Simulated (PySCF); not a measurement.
# C₂H₉BN₂: core binding energies at several levels of theory, part 2 of 2

PySCF 2.14.0. Atoms count from 0.

**8. X-ray photoelectron lines: SCAN, X2C**

Job settings and geometry (Å):

```
{"job": {"kind": "xps", "basis": "pcX-1"}, "charge": 0, "multiplicity": 1}
C     -2.323461    -0.398525     0.968779
N     -1.245592    -0.472393     0.022199
B      0.033396     0.110304     0.170528
N      1.039650     0.010253    -0.817027
C      2.369678     0.546300    -0.730416
H     -2.645706    -1.393661     1.326690
H     -1.996296     0.174481     1.847764
H     -3.217099     0.108900     0.560581
H     -1.465051    -0.997623    -0.816159
H      0.279088     0.721825     1.190146
H      0.849173    -0.488721    -1.678259
H      3.149326    -0.237827    -0.748882
H      2.479640     1.093197     0.216524
H      2.597022     1.254806    -1.547865
```

Method: delta-SCF UKS SCAN, pcX-1 on the ionised atom, pcseg-1 elsewhere, spin-free X2C.

The log of the run:

```text
ground state, core basis on atom 0 (C), 125 functions
  cycle   1  E = -215.91460394  |g| = 5.25e-01
  cycle   2  E = -215.86362844  |g| = 7.00e-01
  cycle   3  E = -215.98365849  |g| = 7.48e-02
  cycle   4  E = -215.98488428  |g| = 2.54e-02
  cycle   5  E = -215.98504207  |g| = 4.96e-03
  cycle   6  E = -215.98504745  |g| = 1.73e-03
  cycle   7  E = -215.98504656  |g| = 6.47e-04
  cycle   8  E = -215.98504746  |g| = 2.26e-04
  E(ground) = -215.99832998 Eh
hole in C 1s of atom 0
  cycle   1  E = -204.72843271  |g| = 1.50e+00
  cycle   2  E = -202.14943093  |g| = 2.36e+00
  cycle   3  E = -204.74398943  |g| = 1.02e+00
  cycle   4  E = -205.22170276  |g| = 3.57e-01
  cycle   5  E = -205.26913495  |g| = 1.17e-01
  cycle   6  E = -205.27409341  |g| = 3.57e-02
  cycle   7  E = -205.27472982  |g| = 9.81e-03
  cycle   8  E = -205.27477207  |g| = 5.01e-03
  cycle   9  E = -205.27478580  |g| = 1.44e-03
  cycle  10  E = -205.27478837  |g| = 5.86e-04
  cycle  11  E = -205.27478813  |g| = 1.76e-04
  E(ion) = -205.28717859 Eh   <S^2> = 0.7690   hole on atom = 1.000   binding energy = 291.465 eV
ground state, core basis on atom 1 (N), 125 functions
  cycle   1  E = -215.98553536  |g| = 5.06e-02
  cycle   2  E = -215.98498246  |g| = 7.05e-02
  cycle   3  E = -215.98602137  |g| = 1.00e-02
  cycle   4  E = -215.98603677  |g| = 5.96e-03
  cycle   5  E = -215.98604392  |g| = 9.14e-04
  cycle   6  E = -215.98604412  |g| = 1.97e-04
  E(ground) = -215.99762267 Eh
hole in N 1s of atom 1
  cycle   1  E = -200.42898421  |g| = 1.86e+00
  cycle   2  E = -199.77663175  |g| = 2.05e+00
  cycle   3  E = -201.03662356  |g| = 4.70e-01
  cycle   4  E = -201.06063138  |g| = 3.60e-01
  cycle   5  E = -201.12369797  |g| = 5.21e-02
  cycle   6  E = -201.12493344  |g| = 1.07e-02
  cycle   7  E = -201.12498384  |g| = 4.21e-03
  cycle   8  E = -201.12499329  |g| = 1.09e-03
  cycle   9  E = -201.12499457  |g| = 4.08e-04
  E(ion) = -201.13594687 Eh   <S^2> = 0.7640   hole on atom = 1.000   binding energy = 404.407 eV
ground state, core basis on atom 2 (B), 125 functions
  cycle   1  E = -215.98585138  |g| = 3.59e-02
  cycle   2  E = -215.98542776  |g| = 5.23e-02
  cycle   3  E = -215.98604084  |g| = 9.21e-03
  cycle   4  E = -215.98605683  |g| = 3.73e-03
  cycle   5  E = -215.98606107  |g| = 5.64e-04
  cycle   6  E = -215.98606037  |g| = 2.04e-04
  E(ground) = -216.00062765 Eh
hole in B 1s of atom 2
  cycle   1  E = -208.41378258  |g| = 1.17e+00
  cycle   2  E = -207.72260344  |g| = 1.53e+00
  cycle   3  E = -208.74468203  |g| = 3.62e-01
  cycle   4  E = -208.80200872  |g| = 1.74e-01
  cycle   5  E = -208.81586462  |g| = 4.12e-02
  cycle   6  E = -208.81679964  |g| = 1.50e-02
  cycle   7  E = -208.81702652  |g| = 1.01e-02
  cycle   8  E = -208.81712062  |g| = 7.92e-03
  cycle   9  E = -208.81715132  |g| = 6.03e-03
  cycle  10  E = -208.81718505  |g| = 1.34e-03
  cycle  11  E = -208.81718834  |g| = 3.26e-04
  E(ion) = -208.83252216 Eh   <S^2> = 0.8008   hole on atom = 1.000   binding energy = 195.054 eV
```

Run time: 23 s. Hardware: 1 thread of Arm Neoverse N1, shared host; peak memory 0.41 GiB.

The holes in one table. −ε is the ground-state orbital energy:

```csv
hole,stands for,environment,ΔSCF (eV),−ε (eV),⟨S²⟩
C1s on C0,"C0, C4",methyl carbon bonded to N,291.47,273.9,0.769
N1s on N1,"N1, N3","nitrogen bonded to C, B, H",404.41,385.2,0.764
B1s on B2,B2,"boron bonded to 2 N, H",195.05,179.1,0.801
```

Each hole run stands for the others of its class of like atoms.

**9. Core-electron binding energies: SCAN, X2C**

The job, as its differences from that of step 8:

```diff
@@ -1,2 +1,2 @@
-{"job": {"kind": "xps", "basis": "pcX-1"}, "charge": 0, "multiplicity": 1}
+{"job": {"kind": "xps", "basis": "def2-TZVP"}, "charge": 0, "multiplicity": 1}
 C     -2.323461    -0.398525     0.968779
```

With the program's defaults for keys left out, this is: delta-SCF UKS SCAN, def2-TZVP on the ionised atom, pcseg-1 elsewhere, spin-free X2C.

The log of the run:

```text
ground state, core basis on atom 0 (C), 132 functions
  cycle   1  E = -215.93149678  |g| = 5.32e-01
  cycle   2  E = -215.87647172  |g| = 7.16e-01
  cycle   3  E = -216.00260000  |g| = 7.63e-02
  cycle   4  E = -216.00389050  |g| = 2.59e-02
  cycle   5  E = -216.00405075  |g| = 6.34e-03
  cycle   6  E = -216.00405740  |g| = 3.90e-03
  cycle   7  E = -216.00406003  |g| = 9.50e-04
  cycle   8  E = -216.00406043  |g| = 3.81e-04
  E(ground) = -216.01780736 Eh
hole in C 1s of atom 0
  cycle   1  E = -204.74653094  |g| = 1.46e+00
  cycle   2  E = -202.19179419  |g| = 2.22e+00
  cycle   3  E = -204.69686112  |g| = 1.07e+00
  cycle   4  E = -205.22104176  |g| = 3.68e-01
  cycle   5  E = -205.27399472  |g| = 1.25e-01
  cycle   6  E = -205.27974663  |g| = 4.65e-02
  cycle   7  E = -205.28077484  |g| = 1.26e-02
  cycle   8  E = -205.28084161  |g| = 5.46e-03
  cycle   9  E = -205.28085972  |g| = 1.54e-03
  cycle  10  E = -205.28086299  |g| = 7.14e-04
  cycle  11  E = -205.28086357  |g| = 2.02e-04
  E(ion) = -205.29340200 Eh   <S^2> = 0.7680   hole on atom = 1.000   binding energy = 291.826 eV
ground state, core basis on atom 1 (N), 132 functions
  cycle   1  E = -216.01500482  |g| = 2.15e-02
  cycle   2  E = -216.01494840  |g| = 2.58e-02
  cycle   3  E = -216.01509427  |g| = 4.26e-03
  cycle   4  E = -216.01509614  |g| = 2.99e-03
  cycle   5  E = -216.01509944  |g| = 4.54e-04
  E(ground) = -216.02712298 Eh
hole in N 1s of atom 1
  cycle   1  E = -200.45426989  |g| = 1.81e+00
  cycle   2  E = -199.81304243  |g| = 1.91e+00
  cycle   3  E = -201.02268536  |g| = 5.21e-01
  cycle   4  E = -201.07433187  |g| = 3.55e-01
  cycle   5  E = -201.13533196  |g| = 5.29e-02
  cycle   6  E = -201.13662003  |g| = 1.01e-02
  cycle   7  E = -201.13666579  |g| = 4.13e-03
  cycle   8  E = -201.13667520  |g| = 1.23e-03
  cycle   9  E = -201.13667610  |g| = 3.97e-04
  E(ion) = -201.14736503 Eh   <S^2> = 0.7635   hole on atom = 1.000   binding energy = 404.899 eV
ground state, core basis on atom 2 (B), 132 functions
  cycle   1  E = -216.00044026  |g| = 2.83e-02
  cycle   2  E = -216.00038791  |g| = 2.67e-02
  cycle   3  E = -216.00056033  |g| = 6.72e-03
  cycle   4  E = -216.00056861  |g| = 3.20e-03
  cycle   5  E = -216.00057121  |g| = 3.99e-04
  E(ground) = -216.01515281 Eh
hole in B 1s of atom 2
  cycle   1  E = -208.42579123  |g| = 1.15e+00
  cycle   2  E = -207.77828352  |g| = 1.41e+00
  cycle   3  E = -208.72987401  |g| = 3.98e-01
  cycle   4  E = -208.80704028  |g| = 1.55e-01
  cycle   5  E = -208.81833918  |g| = 3.99e-02
  cycle   6  E = -208.81923560  |g| = 1.41e-02
  cycle   7  E = -208.81943759  |g| = 8.04e-03
  cycle   8  E = -208.81955851  |g| = 7.38e-03
  cycle   9  E = -208.81959479  |g| = 6.13e-03
  cycle  10  E = -208.81962417  |g| = 1.39e-03
  cycle  11  E = -208.81962614  |g| = 3.77e-04
  E(ion) = -208.83563141 Eh   <S^2> = 0.7955   hole on atom = 1.000   binding energy = 195.365 eV
```

Wall time 26 s (1 thread of Arm Neoverse N1, shared host); peak memory 0.44 GiB.

Binding energies by hole, beside the orbital energy of the ground state; the difference holds orbital relaxation and, for a density functional, its self-interaction error:

```csv
hole,stands for,environment,ΔSCF (eV),−ε (eV),⟨S²⟩
C1s on C0,"C0, C4",methyl carbon bonded to N,291.83,274.0,0.768
N1s on N1,"N1, N3","nitrogen bonded to C, B, H",404.90,385.3,0.763
B1s on B2,B2,"boron bonded to 2 N, H",195.36,179.2,0.796
```

Each hole run stands for the others of its class of like atoms.

**10. Core holes by ΔSCF: SCAN, non-relativistic**

The job, as its differences from that of step 9:

```diff
@@ -1,2 +1,2 @@
-{"job": {"kind": "xps", "basis": "def2-TZVP"}, "charge": 0, "multiplicity": 1}
+{"job": {"kind": "xps", "x2c": false}, "charge": 0, "multiplicity": 1}
 C     -2.323461    -0.398525     0.968779
```

With the program's defaults for keys left out, this is: delta-SCF UKS SCAN, pcX-2 on the ionised atom, pcseg-1 elsewhere, non-relativistic.

The log of the run:

```text
ground state, core basis on atom 0 (C), 146 functions
  cycle   1  E = -215.84133528  |g| = 5.31e-01
  cycle   2  E = -215.78828526  |g| = 7.08e-01
  cycle   3  E = -215.91141272  |g| = 7.74e-02
  cycle   4  E = -215.91269344  |g| = 2.84e-02
  cycle   5  E = -215.91288587  |g| = 6.31e-03
  cycle   6  E = -215.91289201  |g| = 3.62e-03
  cycle   7  E = -215.91289545  |g| = 1.00e-03
  cycle   8  E = -215.91289493  |g| = 3.93e-04
  E(ground) = -215.92626858 Eh
hole in C 1s of atom 0
  cycle   1  E = -204.65704134  |g| = 1.50e+00
  cycle   2  E = -202.03060922  |g| = 2.39e+00
  cycle   3  E = -204.69564501  |g| = 1.00e+00
  cycle   4  E = -205.15266927  |g| = 3.62e-01
  cycle   5  E = -205.20122826  |g| = 1.20e-01
  cycle   6  E = -205.20627615  |g| = 3.58e-02
  cycle   7  E = -205.20691485  |g| = 1.13e-02
  cycle   8  E = -205.20696771  |g| = 5.85e-03
  cycle   9  E = -205.20698623  |g| = 1.69e-03
  cycle  10  E = -205.20698879  |g| = 7.39e-04
  cycle  11  E = -205.20698894  |g| = 2.09e-04
  E(ion) = -205.21942619 Eh   <S^2> = 0.7695   hole on atom = 1.000   binding energy = 291.348 eV
ground state, core basis on atom 1 (N), 146 functions
  cycle   1  E = -215.92499909  |g| = 4.84e-02
  cycle   2  E = -215.92493010  |g| = 2.78e-02
  cycle   3  E = -215.92500033  |g| = 2.12e-02
  cycle   4  E = -215.92508574  |g| = 5.07e-03
  cycle   5  E = -215.92509159  |g| = 5.28e-04
  cycle   6  E = -215.92509208  |g| = 1.88e-04
  E(ground) = -215.93667296 Eh
hole in N 1s of atom 1
  cycle   1  E = -200.37002938  |g| = 1.86e+00
  cycle   2  E = -199.68866084  |g| = 2.09e+00
  cycle   3  E = -200.98519561  |g| = 4.65e-01
  cycle   4  E = -201.00355379  |g| = 3.72e-01
  cycle   5  E = -201.07090465  |g| = 5.41e-02
  cycle   6  E = -201.07220181  |g| = 1.11e-02
  cycle   7  E = -201.07225288  |g| = 4.86e-03
  cycle   8  E = -201.07226540  |g| = 1.31e-03
  cycle   9  E = -201.07226706  |g| = 4.55e-04
  E(ion) = -201.08282816 Eh   <S^2> = 0.7646   hole on atom = 1.000   binding energy = 404.194 eV
ground state, core basis on atom 2 (B), 146 functions
  cycle   1  E = -215.90779035  |g| = 4.00e-02
  cycle   2  E = -215.90774545  |g| = 2.64e-02
  cycle   3  E = -215.90789050  |g| = 1.18e-02
  cycle   4  E = -215.90792342  |g| = 3.91e-03
  cycle   5  E = -215.90792764  |g| = 7.04e-04
  cycle   6  E = -215.90792675  |g| = 1.80e-04
  E(ground) = -215.92274320 Eh
hole in B 1s of atom 2
  cycle   1  E = -208.33460949  |g| = 1.17e+00
  cycle   2  E = -207.60499149  |g| = 1.57e+00
  cycle   3  E = -208.67093954  |g| = 3.60e-01
  cycle   4  E = -208.72625678  |g| = 1.76e-01
  cycle   5  E = -208.74037793  |g| = 4.18e-02
  cycle   6  E = -208.74131693  |g| = 1.50e-02
  cycle   7  E = -208.74152564  |g| = 9.71e-03
  cycle   8  E = -208.74160938  |g| = 6.98e-03
  cycle   9  E = -208.74163076  |g| = 6.50e-03
  cycle  10  E = -208.74166844  |g| = 1.37e-03
  cycle  11  E = -208.74167141  |g| = 3.30e-04
  E(ion) = -208.75701409 Eh   <S^2> = 0.8010   hole on atom = 1.000   binding energy = 194.989 eV
```

Wall time 28 s (1 thread of Arm Neoverse N1, shared host); peak memory 0.5 GiB.

The holes in one table. −ε is the ground-state orbital energy:

```csv
hole,stands for,environment,ΔSCF (eV),−ε (eV),⟨S²⟩
C1s on C0,"C0, C4",methyl carbon bonded to N,291.35,274.0,0.770
N1s on N1,"N1, N3","nitrogen bonded to C, B, H",404.19,385.2,0.765
B1s on B2,B2,"boron bonded to 2 N, H",194.99,179.2,0.801
```

Each hole run stands for the others of its class of like atoms.

**11. What came out**

The summary covers parts 1 to 2.

| quantity | value |
| --- | --- |
| rotational constants (main isotopes) | 26.22, 1.97, 1.88 GHz |
| C1s binding energies, SCAN/pcX-2 | C0 291.45 eV |
| N1s binding energies, SCAN/pcX-2 | N1 404.40 eV |
| B1s binding energies, SCAN/pcX-2 | B2 195.04 eV |
| C1s binding energies, B3LYP/pcX-2 | C0 291.54 eV |
| N1s binding energies, B3LYP/pcX-2 | N1 404.32 eV |
| B1s binding energies, B3LYP/pcX-2 | B2 195.37 eV |
| C1s binding energies, PBE0/pcX-2 | C0 290.95 eV |
| N1s binding energies, PBE0/pcX-2 | N1 403.88 eV |
| B1s binding energies, PBE0/pcX-2 | B2 194.68 eV |
| C1s binding energies, PBE/pcX-2 | C0 290.55 eV |
| N1s binding energies, PBE/pcX-2 | N1 403.57 eV |
| B1s binding energies, PBE/pcX-2 | B2 194.14 eV |
| C1s binding energies, HF/pcX-2 | C0 291.38 eV |
| N1s binding energies, HF/pcX-2 | N1 403.90 eV |
| B1s binding energies, HF/pcX-2 | B2 195.46 eV |
| C1s binding energies, SCAN/pcX-1 | C0 291.47 eV |
| N1s binding energies, SCAN/pcX-1 | N1 404.41 eV |
| B1s binding energies, SCAN/pcX-1 | B2 195.05 eV |
| C1s binding energies, SCAN/def2-TZVP | C0 291.83 eV |
| N1s binding energies, SCAN/def2-TZVP | N1 404.90 eV |
| B1s binding energies, SCAN/def2-TZVP | B2 195.36 eV |
| C1s binding energies, SCAN/pcX-2, non-relativistic | C0 291.35 eV |
| N1s binding energies, SCAN/pcX-2, non-relativistic | N1 404.19 eV |
| B1s binding energies, SCAN/pcX-2, non-relativistic | B2 194.99 eV |

**Reading.** Single values in the summary come from the first sound run of each kind (SCAN/pcX-2), which need not be the best level. The start of the PBE0/def2-SVP relaxation was shaken at random by about 0.01 Å, so part of the energy gained, and of the first lengths quoted, undoes that. Relaxing lowered the energy by 0.136 eV in 11 steps; the close pair that moved most is N3–C4, from 1.403 to 1.437 Å. No frequency check was run at this level, so the end point may be a saddle.
